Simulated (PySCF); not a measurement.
**C4H9BNO−: NMR shifts**

Wanted: the NMR shifts of C4H9BNO− (`C=C(C)[BH2-]NC=O`), by calculation.

Programs: PySCF 2.14.0, with density-fitted response routines of our own. Each step states its level of theory. These are calculated values for one molecule in the gas phase, unless marked as measured. Atoms count from 0, in the outputs and in this text.

## 1. The starting structure

16 atoms, charge -1, multiplicity 1; geometry from: GFN2-xTB.

Bonds of the start (Å): C0–C1 1.33, C1–C2 1.51, C1–B3 1.63, B3–N4 1.56, N4–C5 1.31, C5–O6 1.22, C0–H7 1.09, C0–H8 1.08, C2–H9 1.09, C2–H10 1.09, C2–H11 1.10, B3–H12 1.20, B3–H13 1.22, N4–H14 1.01, C5–H15 1.14.

## 2. NMR shieldings: PBE0/pcSseg-1

Job settings and geometry (Å):

```
{"job": {"kind": "nmr", "xc": "PBE0", "basis": "pcSseg-1"}, "charge": -1, "multiplicity": 1}
C     -0.692467     1.523808    -0.405176
C     -0.904067     0.254226    -0.083585
C     -2.327773    -0.237022    -0.018319
B      0.235027    -0.857606     0.244880
N      1.609699    -0.142883     0.433776
C      2.780940    -0.341310    -0.126250
O      3.124131    -1.180750    -0.944626
H     -1.495390     2.227285    -0.627775
H      0.302790     1.936692    -0.485816
H     -2.458476    -1.074169    -0.704350
H     -2.548302    -0.605076     0.984601
H     -3.053536     0.542902    -0.272004
H      0.309053    -1.655009    -0.645493
H     -0.029191    -1.398346     1.305225
H      1.573406     0.622076     1.090810
H      3.566559     0.394128     0.242691
```

With the program's defaults for keys left out, this is: GIAO PBE0/pcSseg-1 NMR shielding, non-relativistic, gas phase.

Log:

```text
coarse grid: 13160 points
cycle   1  E = -312.0679158733  dE =  8.211e-01  |g| = 9.323e-01  |ddm| = 3.431e+00
cycle   2  E = -311.5726335451  dE =  4.953e-01  |g| = 1.821e+00  |ddm| = 3.346e+00
cycle   3  E = -312.2443539578  dE = -6.717e-01  |g| = 3.280e-01  |ddm| = 2.641e+00
cycle   4  E = -312.2677442198  dE = -2.339e-02  |g| = 1.146e-01  |ddm| = 4.076e-01
cycle   5  E = -312.2701550003  dE = -2.411e-03  |g| = 4.009e-02  |ddm| = 9.214e-02
cycle   6  E = -312.2705005710  dE = -3.456e-04  |g| = 8.848e-03  |ddm| = 3.143e-02
cycle   7  E = -312.2705167078  dE = -1.614e-05  |g| = 3.951e-03  |ddm| = 1.102e-02
cycle   8  E = -312.2705205989  dE = -3.891e-06  |g| = 7.427e-04  |ddm| = 3.887e-03
final grid: 126592 points
cycle   9  E = -312.3192766112  dE = -2.904e-05  |g| = 1.261e-02  |ddm| = 2.984e-02
cycle  10  E = -312.3191964406  dE =  8.017e-05  |g| = 2.366e-02  |ddm| = 2.907e-02
cycle  11  E = -312.3193096520  dE = -1.132e-04  |g| = 2.820e-03  |ddm| = 1.980e-02
cycle  12  E = -312.3193114676  dE = -1.816e-06  |g| = 2.618e-04  |ddm| = 2.702e-03
cycle  13  E = -312.3193114788  dE = -1.122e-08  |g| = 1.721e-04  |ddm| = 3.799e-04
cycle  14  E = -312.3193114857  dE = -6.872e-09  |g| = 4.528e-05  |ddm| = 1.536e-04
cycle  15  E = -312.3193114862  dE = -4.654e-10  |g| = 1.422e-05  |ddm| = 5.566e-05
converged SCF energy = -312.3193114862

GIAO shielding tensors (ppm)
atom      isotropic    diamagn.    paramagn.     s11        s22        s33       span
  0 C       83.750     255.862    -172.112    -13.256    121.049    143.456    156.712
  1 C        4.294     257.150    -252.856   -143.749    -22.626    179.257    323.006
  2 C      155.434     247.753     -92.319    132.081    148.115    186.106     54.026
  3 B      124.757     186.221     -61.465    111.400    124.347    138.522     27.122
  4 N      102.756     325.978    -223.222    -12.889    147.629    173.528    186.417
  5 C       25.938     241.447    -215.509    -71.129     66.564     82.378    153.507
  6 O      -42.506     400.828    -443.334   -316.799    -98.627    287.906    604.705
  7 H       27.050      32.575      -5.525     24.294     26.384     30.473      6.179
  8 H       27.299      34.979      -7.681     24.990     26.455     30.451      5.461
  9 H       29.696      30.320      -0.624     25.971     28.925     34.190      8.219
 10 H       29.742      30.392      -0.650     26.319     28.857     34.050      7.731
 11 H       30.431      30.598      -0.166     27.377     29.373     34.544      7.168
 12 H       28.826      32.093      -3.267     25.560     29.861     31.057      5.497
 13 H       29.587      31.679      -2.092     25.468     30.640     32.651      7.182
 14 H       28.323      35.154      -6.831     25.085     29.423     30.461      5.375
 15 H       23.016      25.421      -2.405     18.128     23.388     27.531      9.403
```

Run time: 36 s. Hardware: 1 thread, shared host.

Shifts follow as δ = σ(reference) − σ, with reference shieldings (ppm) from runs at the same level and on the same kind of geometry: ¹H TMS 31.72, ¹³C TMS 186.9, ¹⁵N NH3 267.7, ¹⁷O H2O 336.1, ¹¹B BF3·OEt2 100.1. The references are single molecules in the gas phase, so shifts against H2O, NH3 or PH3 are not on the usual liquid scales. Atoms listed in one row are averaged.

| atoms | environment | σ (ppm) | δ (ppm) |
| --- | --- | --- | --- |
| C1 | fully substituted alkene carbon | 4.3 | 182.6 |
| C5 | amide carbonyl carbon | 25.9 | 161.0 |
| C0 | terminal =CH2 carbon | 83.7 | 103.2 |
| C2 | allylic methyl carbon | 155.4 | 31.5 |
| H15 | hydrogen on an amide carbonyl carbon | 23.02 | 8.70 |
| H7 | hydrogen on a terminal =CH2 carbon | 27.05 | 4.67 |
| H8 | hydrogen on a terminal =CH2 carbon | 27.30 | 4.42 |
| H14 | hydrogen on an amide-type nitrogen | 28.32 | 3.39 |
| H12, H13 | hydrogen on a boron bonded to C, N | 29.21 | 2.51 |
| H9, H10, H11 | hydrogen on an allylic methyl carbon | 29.96 | 1.76 |
| B3 | boron bonded to C, N, 2 H | 124.8 | -24.7 |
| N4 | amide-type nitrogen | 102.8 | 165.0 |
| O6 | amide-type carbonyl oxygen | -42.5 | 378.6 |

The run also stored atomic charges by several schemes (e):

| atoms | Mulliken | IAO | Hirshfeld | ESP fit |
| --- | --- | --- | --- | --- |
| C0 | -0.22 | -0.40 | -0.18 | -0.69 |
| C1 | -0.42 | -0.04 | -0.06 | 0.31 |
| C2 | -0.20 | -0.41 | -0.13 | -0.50 |
| B3 | 0.30 | -0.25 | -0.08 | 0.10 |
| N4 | -0.50 | -0.38 | -0.16 | -0.45 |
| C5 | 0.35 | 0.30 | 0.08 | 0.47 |
| O6 | -0.51 | -0.57 | -0.37 | -0.60 |

Mayer bond orders: C0–C1 1.95, C1–C2 1.07, C1–B3 0.84, B3–N4 0.71, N4–C5 1.36, C5–O6 1.84.

## 3. What came out

```
                                   quantity                                   value
     ¹³C shifts against TMS (PBE0/pcSseg-1)           182.6, 161.0, 103.2, 31.5 ppm
      ¹H shifts against TMS (PBE0/pcSseg-1)  8.70, 4.67, 4.42, 3.39, 2.51, 1.76 ppm
¹¹B shifts against BF3·OEt2 (PBE0/pcSseg-1)                               -24.7 ppm
     ¹⁵N shifts against NH3 (PBE0/pcSseg-1)                               165.0 ppm
     ¹⁷O shifts against H2O (PBE0/pcSseg-1)                               378.6 ppm
```

What this shows: At PBE0/pcSseg-1: Shielding is most anisotropic at O6 (span 605 ppm, paramagnetic term -443 ppm).
